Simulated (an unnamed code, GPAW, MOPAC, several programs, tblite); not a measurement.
# SiOS (Janus 1T monolayer) from semi-empirical methods to plane-wave DFT

SiOS (Janus 1T monolayer), relaxed with r2SCAN in the unnamed code, was computed with several methods. In-plane lattice: a = 2.990 Å, b = 2.990 Å, γ = 120.0°; thickness between the outer nuclei 2.22 Å. Si is surrounded by 3 O at 1.93 Å and 3 S at 2.20 Å; O is surrounded by 3 Si at 1.93 Å; S is surrounded by 3 Si at 2.20 Å. Simulation only: spin-unpolarised, and no claim that this is the phase found in nature.

```
CELL_PARAMETERS angstrom
2.99029 0.00000 0.00000
-1.49515 2.58967 0.00000
0.00000 0.00000 28.40598
ATOMIC_POSITIONS crystal
Si 0.00000 0.00000 0.32273
O 0.33333 0.66667 0.35292
S 0.66667 0.33333 0.27485
```
Periodic in the plane only; c spans the vacuum.

Gaps and times are for a single point on this cell. Times are rough, from shared hosts (Arm Neoverse V1), and each method has its own mesh and cell size. PM6 (MOPAC), PM7 (MOPAC), GFN1-xTB (tblite), GFN2-xTB (tblite) treat a cluster of cells at its zone centre, which samples few k points: where these miss a band edge, the gap comes out too large for that reason alone. Gaps from k meshes are read at a limited set of points (mesh, symmetry points, PBE's band edges), so each method's own least gap may be somewhat smaller. xTB and the PM methods were fitted mostly to molecules, and can miss a solid's gap by electronvolts. Minimal bases can be far off for gaps. GLLB-SC's gap includes the derivative discontinuity. d marks a direct gap, i an indirect one (no mark: not told apart).

```
                              method              kind  gap (eV)  atoms computed  processor time
                   GFN1-xTB (tblite)     tight binding      2.78              48               -
                   GFN2-xTB (tblite)     tight binding      2.64              48               -
light PBE (260 eV and a coarse mesh)  light plane-wave    1.27 d               3           2.7 s
              PBE/single zeta (GPAW)       small basis    1.82 d               3               -
                         PM6 (MOPAC)    semi-empirical      5.57              48               -
                         PM7 (MOPAC)    semi-empirical      4.88              48               -
                                 PBE         semilocal    1.35 d               3            10 s
                              r2SCAN         semilocal    1.85 d               3            25 s
                      GLLB-SC (GPAW)   model potential      2.71               3               -
```

Against r2SCAN (1.85 eV) and with closed or daggered gaps left aside, the nearest gap at the points sampled is that of PBE/single zeta (GPAW) (-0.03 eV) and the farthest that of PM6 (MOPAC) (+3.72 eV). r2SCAN is only a yardstick of convenience: semilocal gaps usually lie below measured ones, which GLLB-SC and hybrids aim to mend.
